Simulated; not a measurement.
**HfB3N: one candidate of a structure search**

The task: take a trial cell of HfB3N to zero force and stress.

Program: an electronic-structure code. Level of theory: DFT PBE, scalar-relativistic, plane waves, PAW. These are calculated values, not measurements.

### Step 1. The system as given

It takes space group Pm-3m (No. 221, cubic). The conventional cell has a = 3.838 Å, b = 3.838 Å, c = 3.838 Å, α = 90.00°, β = 90.00°, γ = 90.00°. Hf (site symmetry m-3m) is surrounded by 12 B at 2.71 Å. B (site symmetry 4/mmm) is surrounded by 2 N at 1.92 Å and 4 Hf at 2.71 Å and 8 B at 2.71 Å. N (site symmetry m-3m) is surrounded by 6 B at 1.92 Å.

Structure file:

```cif
data_structure
_symmetry_space_group_name_H-M 'P 1'
_symmetry_Int_Tables_number 1
_cell_length_a 3.8379
_cell_length_b 3.8379
_cell_length_c 3.8379
_cell_angle_alpha 90.000
_cell_angle_beta 90.000
_cell_angle_gamma 90.000
_cell_volume 56.53
loop_
_atom_site_label
_atom_site_type_symbol
_atom_site_fract_x
_atom_site_fract_y
_atom_site_fract_z
_atom_site_occupancy
Hf1 Hf 0.50000 0.50000 0.50000 1
B1 B 0.50000 0.00000 0.00000 1
B2 B 0.00000 0.50000 0.00000 1
B3 B 0.00000 0.00000 0.50000 1
N1 N 0.00000 0.00000 0.00000 1
```

The cell is invented: random cell by space group and Wyckoff sites (Pm-3m, No. 221). Its size is a rough estimate.

### Step 2. The guess as it stands, on a coarse mesh

File input.yaml:

```yaml
crystal:
  lattice:
    - [3.83788309, 0.0, 0.0]
    - [0.0, 3.83788309, 0.0]
    - [0.0, 0.0, 3.83788309]
  atoms:
    - { symbol: Hf, position: [0.5, 0.5, 0.5] }
    - { symbol: B, position: [0.5, 0.0, 0.0] }
    - { symbol: B, position: [0.0, 0.5, 0.0] }
    - { symbol: B, position: [0.0, 0.0, 0.5] }
    - { symbol: "N", position: [0.0, 0.0, 0.0] }
basis:
  ecutwfc: 420
kpoints:
  mp_grid: { grid: [4, 4, 4] }
hamiltonian:
  xc: pbe
scf:
  occupations: { method: gaussian, width: 0.1 }
  lower_state_search: "off"
output:
  forces: true
  stress: true
  eigenvalues: true
```

Command:

```
$ dft run input.yaml --threads 1 --pin off --max-ram 2560MiB --backend cpu --events-out ev --progress --plain --runs-dir out
```

What it wrote (excerpt; [...] marks lines left out):

```text
[...]
SCF converged after 8 iterations
Free energy (F): -16566.096133 eV
[...]
E sigma→0 (E₀):  -16566.091303 eV
Entropy (-TS):   -0.009661 eV (-1.932 meV/atom)
Fermi energy:    12.412493 eV
[...]
--- Forces (eV/Å), atoms counted from 1 ---
  atom   1  Hf     0.00000000    -0.00000000    -0.00000000
  atom   2  B     -0.00000000     0.00000000     0.00000000
  atom   3  B     -0.00000000     0.00000000    -0.00000000
  atom   4  B      0.00000000     0.00000000    -0.00000000
  atom   5  N     -0.00000000     0.00000000    -0.00000000
[...]
--- Stress (GPa, compression-positive) ---
      -21.694562       0.000000       0.000000
        0.000000     -21.694562       0.000000
        0.000000       0.000000     -21.694562
  P = ⅓ Tr σ = -21.6946 GPa (-216.946 kbar)
--- Band table (eV; the first three rows and the last of 10) ---
  k-point 0: bands = ["-49.4687", "-18.0669", "-18.0669", "-18.0669", "-3.8148", "0.5306", "0.5306", "0.5306", "0.5354", "0.5354", "0.5354", "0.5472", "6.1889", "6.2771", "6.2771", "6.2771", "8.4602", "8.4602", "14.7555", "14.7555", "14.7555", "14.8995", "14.8995", "14.8995", "15.1823"]
[...]
```

Wall time 2.5 s (1 thread of Arm Neoverse N1, shared host); peak memory 0.3 GiB.

From the probe: pressure -21.7 GPa, largest force 0.00 eV/Å, gap on this mesh none (metal). A cheap, loose relaxation comes first.

### Step 3. A loose first relaxation

input.yaml: that of step 2 with these lines changed.

```diff
@@ -24 +24,6 @@
   eigenvalues: true
+relax:
+  adjacent_minimum: "off"
+  f_tol: 0.04
+  max_steps: 70
+  cell: { stress_tol: 0.4 }
```

Command:

```
$ dft run input.yaml --threads 1 --pin off --max-ram 2560MiB --backend cpu --events-out ev --progress --plain --runs-dir out
```

What it wrote:

```text
Warning: RAYON_NUM_THREADS=1 ignored (pool sized by the plan → 1); use --threads N
Engine: dft, aarch64-unknown-linux-gnu
Pseudopotentials: kind: paw
Pseudopotential: Hf, paw, valence charge 26, recommended cutoff 420 eV (normal), Hf.paw
Pseudopotential: B, paw, valence charge 3, recommended cutoff 420 eV (normal), B.paw
Pseudopotential: N, paw, valence charge 5, recommended cutoff 420 eV (normal), N.paw
Functional definition: PBE
  parameter kappa = 0.804
  parameter beta = 0.06672455060314922
  exchange = pbe_x(kappa = kappa, mu = beta*pi^2/3)
  correlation = pbe_c(beta = beta)
Crystal: 5 atoms, lattice volume = 56.530 Å³
Basis set: ecut = 420 eV, 1141 PW (Γ), exchange–correlation on 54×54×54 points (8 copies of the dense FFT grid, shifted against one another)
Bands: 25, of which v1, the nominal top of the filled ones, is band 20 counted from 1 (19 counted from 0)
Symmetry: 48 space group operations
Space group: Pm-3m (ITA 221), of the structure as read, at distance tolerance 3.8e-5 Å
k-points: 10 of 64
Non-local potential: Hf, projectors of the file, l = 0: 3, l = 1: 2, l = 2: 2, l = 3: 3
Non-local potential: B, projectors of the file, l = 0: 2, l = 1: 2, l = 2: 1
Non-local potential: N, projectors of the file, l = 0: 2, l = 1: 2, l = 2: 1
PAW form: soft (Blöchl's): semilocal exchange-correlation on the pseudo side does not see the compensation charge
PAW one-centre angular grid: Hf, 590 points (default); XC on 64 Gauss nodes
PAW one-centre angular grid: B, 110 points (default); XC on 64 Gauss nodes
PAW one-centre angular grid: N, 110 points (default); XC on 64 Gauss nodes
Initial density: superposition of atomic densities (neutral atoms: chi_scale 0, normalization atom), corrected by the library's trained network
Initial wavefunctions: pseudopotential atomic-orbital guess
Functional: x = pbe(κ = 0.804, μ = 0.2195149727645171), c = pbe(β = 0.06672455060314922)
SCF iter   1: F=—  HF=-16566.118823 eV  |F-HF|=—  |Δ(HF+E_count)|=         —  Δρ=8.06e-3  dr2=9.04e-2  ethr=1.77e-3  ⟨swp⟩=3.5  Hψ=850  notcnv=0
preconditioner: auto → Resta (q_TF=auto, 2.575 Å⁻¹)  ε∞=5.7  [insulator: Δε(μ)=0.300 eV  Ē_g=13.986 eV  σ=0.100 eV  W_gap=0.67  n_scr=18 (ndim 8)  ℏωp=30.4 eV  f_vac=0.000  D(μ)=1.94/eV (n_scr^D=18)  ε∞_Penn≈5.7]
SCF iter   2: F=—  HF=-16566.098854 eV  |F-HF|=—  |Δ(HF+E_count)|=   2.00e-2  Δρ=3.48e-3  dr2=9.32e-3  ethr=2.26e-4  ⟨swp⟩=1.7  Hψ=341  notcnv=0  defer=2
SCF iter   3: F=—  HF=-16566.096737 eV  |F-HF|=—  |Δ(HF+E_count)|=   2.12e-3  Δρ=1.19e-3  dr2=1.07e-3  ethr=2.33e-5  ⟨swp⟩=2.0  Hψ=386  notcnv=0  defer=2
SCF iter   4: F=—  HF=-16566.096217 eV  |F-HF|=—  |Δ(HF+E_count)|=   5.20e-4  Δρ=7.87e-4  dr2=2.36e-4  ethr=2.67e-6  ⟨swp⟩=2.0  Hψ=431  notcnv=0  defer=2
SCF iter   5: F=—  HF=-16566.096207 eV  |F-HF|=—  |Δ(HF+E_count)|=   1.04e-5  Δρ=1.93e-4  dr2=1.96e-5  ethr=5.90e-7  ⟨swp⟩=2.0  Hψ=353  notcnv=0  defer=2
SCF iter   6: F=—  HF=-16566.096133 eV  |F-HF|=—  |Δ(HF+E_count)|=   7.40e-5  Δρ=5.29e-5  dr2=1.28e-6  ethr=4.91e-8  ⟨swp⟩=2.0  Hψ=390  notcnv=0  defer=2
SCF iter   7: F=—  HF=-16566.096133 eV  |F-HF|=—  |Δ(HF+E_count)|=   1.54e-7  Δρ=1.67e-5  dr2=9.82e-8  ethr=2.50e-10  ⟨swp⟩=5.4  Hψ=1108  notcnv=0
SCF iter   8: F=-16566.096133 eV  HF=-16566.096133 eV  |F-HF|=5.38e-9  |Δ(HF+E_count)|=   8.35e-8  Δρ=2.69e-6  dr2=2.82e-9  ethr=2.45e-10  ⟨swp⟩=3.5  Hψ=703  notcnv=0
SCF 1 converged in 8 iterations: F = -16566.096133 eV  dr2 = 2.82e-9
relax step   1: F+E_penalty+E_count = -16566.09613321 eV  Δ(F+E_penalty+E_count) = +0.000e0 eV  max|allowed force component| = 1.219e-28 eV/Å  Δτ_max = 0.0000 Å  P = -21.695 GPa  Ω = 56.530 Å³  (8 SCF iters, dr2 threshold 1.00e-7 eV, accepted)
Crystal: 5 atoms, lattice volume = 48.659 Å³
Basis set: ecut = 420 eV, 949 PW (Γ), exchange–correlation on 54×54×54 points (8 copies of the dense FFT grid, shifted against one another)
Initial density: handed on by an earlier stage of this run
Initial wavefunctions: those handed on with the density
iter 1 solved again at ethr=3.27e-4 eV; its pass at ethr=3.10e-3 eV (dr2=1.31e-1 eV) is discarded
SCF iter   1: F=—  HF=-16566.813098 eV  |F-HF|=—  |Δ(HF+E_count)|=         —  Δρ=1.07e-2  dr2=1.31e-1  ethr=3.27e-4  ⟨swp⟩=1.0  Hψ=1392  notcnv=0
preconditioner: auto → Resta (q_TF=auto, 2.641 Å⁻¹)  ε∞=6.1  [insulator: Δε(μ)=0.132 eV  Ē_g=14.491 eV  σ=0.100 eV  W_gap=0.59  n_scr=18 (ndim 8)  ℏωp=32.8 eV  f_vac=0.000  D(μ)=2.73/eV (n_scr^D=26)  ε∞_Penn≈6.1]
SCF iter   2: F=—  HF=-16566.783506 eV  |F-HF|=—  |Δ(HF+E_count)|=   2.96e-2  Δρ=5.68e-3  dr2=1.95e-2  ethr=3.26e-4  ⟨swp⟩=2.0  Hψ=312  notcnv=0
SCF iter   3: F=—  HF=-16566.778154 eV  |F-HF|=—  |Δ(HF+E_count)|=   5.35e-3  Δρ=2.18e-3  dr2=3.53e-3  ethr=4.88e-5  ⟨swp⟩=2.0  Hψ=398  notcnv=0
SCF iter   4: F=—  HF=-16566.776739 eV  |F-HF|=—  |Δ(HF+E_count)|=   1.42e-3  Δρ=1.02e-3  dr2=4.06e-4  ethr=8.83e-6  ⟨swp⟩=2.0  Hψ=410  notcnv=0
SCF iter   5: F=—  HF=-16566.776755 eV  |F-HF|=—  |Δ(HF+E_count)|=   1.57e-5  Δρ=4.01e-4  dr2=6.07e-5  ethr=1.01e-6  ⟨swp⟩=2.0  Hψ=398  notcnv=0
SCF iter   6: F=—  HF=-16566.776735 eV  |F-HF|=—  |Δ(HF+E_count)|=   1.99e-5  Δρ=1.18e-4  dr2=4.90e-6  ethr=1.52e-7  ⟨swp⟩=2.0  Hψ=442  notcnv=0
SCF iter   7: F=—  HF=-16566.776734 eV  |F-HF|=—  |Δ(HF+E_count)|=   9.89e-7  Δρ=4.73e-5  dr2=1.31e-6  ethr=1.22e-8  ⟨swp⟩=2.0  Hψ=442  notcnv=0
SCF iter   8: F=-16566.776734 eV  HF=-16566.776734 eV  |F-HF|=1.08e-7  |Δ(HF+E_count)|=   2.61e-7  Δρ=1.70e-5  dr2=1.61e-7  ethr=1.25e-9  ⟨swp⟩=4.9  Hψ=912  notcnv=0
SCF 2 converged in 8 iterations: F = -16566.776734 eV  dr2 = 1.61e-7
relax step   2: F+E_penalty+E_count = -16566.77673370 eV  Δ(F+E_penalty+E_count) = -6.806e-1 eV  max|allowed force component| = 8.436e-30 eV/Å  Δτ_max = 0.0000 Å  P = -3.050 GPa  Ω = 48.659 Å³  energy of the carried Pulay correction = +1.319e-2 eV  (8 SCF iters, dr2 threshold 5.00e-7 eV, accepted)
Crystal: 5 atoms, lattice volume = 47.576 Å³
Basis set: ecut = 420 eV, 925 PW (Γ), exchange–correlation on 54×54×54 points (8 copies of the dense FFT grid, shifted against one another)
iter 1 solved again at ethr=7.61e-6 eV; its pass at ethr=3.10e-3 eV (dr2=3.04e-3 eV) is discarded
SCF iter   1: F=—  HF=-16566.787320 eV  |F-HF|=—  |Δ(HF+E_count)|=         —  Δρ=1.76e-3  dr2=3.15e-3  ethr=7.61e-6  ⟨swp⟩=2.0  Hψ=1288  notcnv=0
preconditioner: auto → Resta (q_TF=auto, 2.651 Å⁻¹)  ε∞=6.3  [insulator: Δε(μ)=0.116 eV  Ē_g=14.470 eV  σ=0.100 eV  W_gap=0.53  n_scr=18 (ndim 8)  ℏωp=33.2 eV  f_vac=0.000  D(μ)=2.50/eV (n_scr^D=26)  ε∞_Penn≈6.3]
SCF iter   2: F=—  HF=-16566.786602 eV  |F-HF|=—  |Δ(HF+E_count)|=   7.18e-4  Δρ=9.36e-4  dr2=5.90e-4  ethr=7.61e-6  ⟨swp⟩=1.9  Hψ=284  notcnv=0
SCF iter   3: F=—  HF=-16566.786448 eV  |F-HF|=—  |Δ(HF+E_count)|=   1.54e-4  Δρ=2.78e-4  dr2=4.40e-5  ethr=1.48e-6  ⟨swp⟩=2.1  Hψ=408  notcnv=0
SCF iter   4: F=—  HF=-16566.786462 eV  |F-HF|=—  |Δ(HF+E_count)|=   1.39e-5  Δρ=1.63e-4  dr2=9.23e-6  ethr=1.10e-7  ⟨swp⟩=2.0  Hψ=438  notcnv=0
SCF iter   5: F=—  HF=-16566.786461 eV  |F-HF|=—  |Δ(HF+E_count)|=   1.32e-6  Δρ=5.60e-5  dr2=1.09e-6  ethr=2.31e-8  ⟨swp⟩=2.0  Hψ=386  notcnv=0
SCF iter   6: F=-16566.786461 eV  HF=-16566.786461 eV  |F-HF|=1.26e-8  |Δ(HF+E_count)|=   2.28e-7  Δρ=1.30e-5  dr2=4.78e-8  ethr=1.25e-9  ⟨swp⟩=5.2  Hψ=1086  notcnv=0
SCF 3 converged in 6 iterations: F = -16566.786461 eV  dr2 = 4.78e-8
relax step   3: F+E_penalty+E_count = -16566.78646056 eV  Δ(F+E_penalty+E_count) = -9.727e-3 eV  max|allowed force component| = 2.536e-30 eV/Å  Δτ_max = 0.0000 Å  P = +0.813 GPa  Ω = 47.576 Å³  energy of the carried Pulay correction = +1.516e-2 eV  (6 SCF iters, dr2 threshold 5.00e-7 eV, accepted)
Crystal: 5 atoms, lattice volume = 47.800 Å³
iter 1 solved again at ethr=3.41e-7 eV; its pass at ethr=3.10e-3 eV (dr2=1.36e-4 eV) is discarded
SCF iter   1: F=—  HF=-16566.786593 eV  |F-HF|=—  |Δ(HF+E_count)|=         —  Δρ=3.70e-4  dr2=1.38e-4  ethr=3.41e-7  ⟨swp⟩=2.0  Hψ=1255  notcnv=0
preconditioner: auto → Resta (q_TF=auto, 2.648 Å⁻¹)  ε∞=6.3  [insulator: Δε(μ)=0.134 eV  Ē_g=14.442 eV  σ=0.100 eV  W_gap=0.58  n_scr=18 (ndim 8)  ℏωp=33.1 eV  f_vac=0.000  D(μ)=2.33/eV (n_scr^D=18)  ε∞_Penn≈6.3]
SCF iter   2: F=—  HF=-16566.786614 eV  |F-HF|=—  |Δ(HF+E_count)|=   2.03e-5  Δρ=1.96e-4  dr2=2.62e-5  ethr=3.41e-7  ⟨swp⟩=1.9  Hψ=283  notcnv=0
SCF iter   3: F=—  HF=-16566.786607 eV  |F-HF|=—  |Δ(HF+E_count)|=   6.94e-6  Δρ=5.68e-5  dr2=1.86e-6  ethr=6.56e-8  ⟨swp⟩=2.1  Hψ=406  notcnv=0
SCF iter   4: F=-16566.786605 eV  HF=-16566.786605 eV  |F-HF|=1.53e-7  |Δ(HF+E_count)|=   1.38e-6  Δρ=3.44e-5  dr2=4.11e-7  ethr=1.25e-9  ⟨swp⟩=5.9  Hψ=1157  notcnv=0
SCF 4 converged in 4 iterations: F = -16566.786605 eV  dr2 = 4.11e-7
relax step   4: F+E_penalty+E_count = -16566.78660509 eV  Δ(F+E_penalty+E_count) = -1.445e-4 eV  max|allowed force component| = 2.472e-30 eV/Å  Δτ_max = 0.0000 Å  P = -0.014 GPa  Ω = 47.800 Å³  energy of the carried Pulay correction = +1.475e-2 eV  (4 SCF iters, dr2 threshold 5.00e-7 eV, accepted)
Basis set: ecut = 420 eV, 925 PW (Γ), exchange–correlation on 50×50×50 points (8 copies of the dense FFT grid, shifted against one another)
Initial wavefunctions: pseudopotential atomic-orbital guess (no wavefunctions were taken with the density)
iter 1 solved again at ethr=1.79e-8 eV; its pass at ethr=3.10e-3 eV (dr2=7.16e-6 eV) is discarded
SCF iter   1: F=—  HF=-16566.779315 eV  |F-HF|=—  |Δ(HF+E_count)|=         —  Δρ=3.60e-4  dr2=8.04e-6  ethr=1.79e-8  ⟨swp⟩=3.2  Hψ=1601  notcnv=0
preconditioner: auto → Resta (q_TF=auto, 2.648 Å⁻¹)  ε∞=6.3  [insulator: Δε(μ)=0.133 eV  Ē_g=14.446 eV  σ=0.100 eV  W_gap=0.57  n_scr=18 (ndim 8)  ℏωp=33.1 eV  f_vac=0.000  D(μ)=2.35/eV (n_scr^D=18)  ε∞_Penn≈6.3]
SCF iter   2: F=—  HF=-16566.779225 eV  |F-HF|=—  |Δ(HF+E_count)|=   9.02e-5  Δρ=1.98e-4  dr2=4.64e-6  ethr=1.79e-8  ⟨swp⟩=2.5  Hψ=456  notcnv=0
SCF iter   3: F=—  HF=-16566.779232 eV  |F-HF|=—  |Δ(HF+E_count)|=   7.26e-6  Δρ=1.10e-4  dr2=8.60e-7  ethr=1.16e-8  ⟨swp⟩=2.1  Hψ=433  notcnv=0
SCF iter   4: F=—  HF=-16566.779232 eV  |F-HF|=—  |Δ(HF+E_count)|=   9.70e-9  Δρ=4.80e-5  dr2=1.94e-7  ethr=2.15e-9  ⟨swp⟩=2.0  Hψ=396  notcnv=0
SCF iter   5: F=—  HF=-16566.779232 eV  |F-HF|=—  |Δ(HF+E_count)|=   4.39e-7  Δρ=1.14e-5  dr2=9.35e-9  ethr=4.85e-10  ⟨swp⟩=2.0  Hψ=401  notcnv=0
SCF iter   6: F=-16566.779232 eV  HF=-16566.779232 eV  |F-HF|=6.18e-10  |Δ(HF+E_count)|=   3.14e-8  Δρ=1.96e-6  dr2=3.69e-10  ethr=8.00e-12  ⟨swp⟩=4.0  Hψ=860  notcnv=0
SCF 5 converged in 6 iterations: F = -16566.779232 eV  dr2 = 3.69e-10
relax step   5: F+E_penalty+E_count = -16566.77923235 eV  Δ(F+E_penalty+E_count) = +7.373e-3 eV  max|allowed force component| = 5.147e-30 eV/Å  Δτ_max = 0.0000 Å  P = -0.263 GPa  Ω = 47.800 Å³  stress off target by 2.63e-1 GPa  SCF on the basis re-selected at this cell (its energy is not comparable with the rows above)  (6 SCF iters)
basis re-selected at this cell: Δ(F+E_penalty+E_count) = +7.373e-3 eV, ΔP = -0.249 GPa vs the last step (what re-selecting the basis moved, of the pressure what is left beyond the Pulay correction that the steps carried, after the strain that the cell walked since its last selection, with what the two solves' SCF thresholds leave and, on support functions, any second-order correction that the steps lacked; it is no measure of the basis error at this ecutwfc). The dense FFT grid was sized anew with the basis: this SCF ran on 25×25×25 points, the steps before it on 27×27×27, so part of this shift can come from that change (see relax.cell in the input reference). This SCF's stress stands 2.63e-1 GPa from its target on what of the cell is left free (relax.cell.stress_tol is 4.00e-1 GPa) and its largest allowed force component is 5.15e-30 eV/Å (relax.f_tol is 4.00e-2 eV/Å): within both
SCF converged after 6 iterations
Free energy (F): -16566.779232 eV
Harris-Foulkes:  -16566.779232 eV  (|F-HF|=6.18e-10)
Internal energy: -16566.767501 eV  (E = F + TS)
E sigma→0 (E₀):  -16566.773367 eV
Entropy (-TS):   -0.011731 eV (-2.346 meV/atom)
Fermi energy:    15.425883 eV
--- Per-component energies (eV) ---
  E_band       = 46.791596
  E_kinetic    = 683.982795
  E_local      = -6013.513678  (includes V_loc(G=0)·N_el)
  E_nonlocal   = -1158.412624
  E_hartree    = 2795.525052
  E_xc         = -453.442042
  E_vxc        = -453.297754  (∫ρ·V_xc dr)
  E_paw        = -7289.109737  (= ΣΔE_a)
  E_vpaw       = 1396.981923  (= ΣTr[D̂ρ^β])
  E_aug_tail   = 0.000079  (compensation charges beyond the density's cutoff)
  E_ewald      = -5131.797346
  E_smearing   = -0.011731  (= −TS)
  E_closure    = 0.000000  (closes the sum)
  Σ components = -16566.779232   (vs F -16566.779232, Δ=0.00e0)
--- Forces (eV/Å), atoms counted from 1 ---
  atom   1  Hf    -0.00000000     0.00000000     0.00000000
  atom   2  B     -0.00000000    -0.00000000     0.00000000
  atom   3  B      0.00000000     0.00000000     0.00000000
  atom   4  B      0.00000000    -0.00000000    -0.00000000
  atom   5  N      0.00000000     0.00000000     0.00000000
  max |Σ_I F_I| component: 5.82e-30 eV/Å
--- Stress (GPa, compression-positive) ---
       -0.263313       0.000000      -0.000000
        0.000000      -0.263313       0.000000
       -0.000000       0.000000      -0.263313
  P = ⅓ Tr σ = -0.2633 GPa (-2.633 kbar)
--- Band table (eV; the first three rows and the last of 10) ---
  k-point 0: bands = ["-45.9340", "-14.6224", "-14.6224", "-14.6224", "-2.3506", "4.0608", "4.0608", "4.0608", "4.0685", "4.0685", "4.0685", "4.0878", "8.0121", "8.0121", "8.0121", "9.1042", "10.9727", "10.9727", "18.0143", "18.0143", "18.0143", "18.0607", "18.0607", "18.0607", "18.1656"]
  k-point 1: bands = ["-45.9323", "-14.6977", "-14.6139", "-14.6139", "-2.0836", "4.0557", "4.0621", "4.0646", "4.0646", "4.0776", "4.0776", "4.0861", "5.7661", "8.0662", "8.0662", "10.5981", "11.4946", "13.3259", "15.6970", "15.8805", "15.8805", "17.0518", "17.0518", "17.2641", "18.2632"]
  k-point 2: bands = ["-45.9306", "-14.7717", "-14.6053", "-14.6053", "-1.7785", "4.0506", "4.0672", "4.0672", "4.0691", "4.0844", "4.0883", "4.0883", "4.5687", "8.1134", "8.1134", "11.6541", "12.6789", "13.5808", "15.0167", "15.5339", "15.5339", "15.9081", "15.9081", "17.6472", "18.4879"]
  k-point 9: bands = ["-45.9237", "-14.7290", "-14.7290", "-14.7290", "-1.3488", "4.0746", "4.0746", "4.0746", "4.0777", "4.0777", "4.0777", "4.0923", "6.1489", "6.1489", "6.1489", "11.8776", "11.8776", "11.8776", "16.8365", "16.8365", "16.8365", "19.3196", "20.1268", "20.1268", "21.0388"]
--- Relaxed structure (4 steps of the walk, 4 accepted, 1 SCFs on fresh bases) ---
  F+E_penalty+E_count = -16566.77923235 eV   max|allowed force component| = 5.147e-30 eV/Å   (the final SCF, on the basis selected at the relaxed cell)
  cell:  # Å, volume = 47.8001 Å³
    - [3.6291879579626802, -7.262360831960202e-34, -1.5407439555097887e-33]
    - [8.145078723137684e-34, 3.6291879579626802, 0.0]
    - [-1.5407439555097887e-33, 0.0, 3.6291879579626802]
  atoms:
    - { symbol: Hf, position: [0.5, 0.5, 0.5] }
    - { symbol: B, position: [0.5, 4.8091169535131774e-36, 6.272761243723773e-37] }
    - { symbol: B, position: [-1.484553494343172e-35, 0.5, 6.272761243709601e-37] }
    - { symbol: B, position: [-1.2754614528849326e-35, 1.3172798611789069e-35, 0.5] }
    - { symbol: N, position: [-2.09092041430826e-37, -1.4636442902035658e-36, -1.4636442902024726e-36] }
```

It took 11 s on 1 thread of Arm Neoverse N1, shared host; peak memory 0.32 GiB.

Step by step:

| step | energy from step 1 (eV/cell) | largest force component (eV/Å) | pressure (GPa) | volume (Å³) |
| --- | --- | --- | --- | --- |
| 1 | 0.0000 | 0.0000 | -21.69 | 56.53 |
| 2 | -0.6806 | 0.0000 | -3.05 | 48.66 |
| 3 | -0.6903 | 0.0000 | 0.81 | 47.58 |
| 4 | -0.6905 | 0.0000 | -0.01 | 47.80 |
| 5 | -0.6831 | 0.0000 | -0.26 | 47.80 |

Step 1 is the start. Step 5 repeats the geometry before it on a plane-wave basis chosen anew for that cell, so its energy need not be comparable with the rows above.

|  | before | after | change |
| --- | --- | --- | --- |
| a (Å) | 3.838 | 3.629 | -5.4 % |
| b (Å) | 3.838 | 3.629 | -5.4 % |
| c (Å) | 3.838 | 3.629 | -5.4 % |
| volume (Å³/atom) | 11.31 | 9.56 | -15.4 % |
| shortest distance (Å) | 1.919 | 1.815 | -5.4 % |
| space group (0.01 Å) | Pm-3m | Pm-3m | same |

The run keeps the 48 symmetry operations of the start, so it could not have lowered the symmetry.

(Continued in part 2 of 2.)
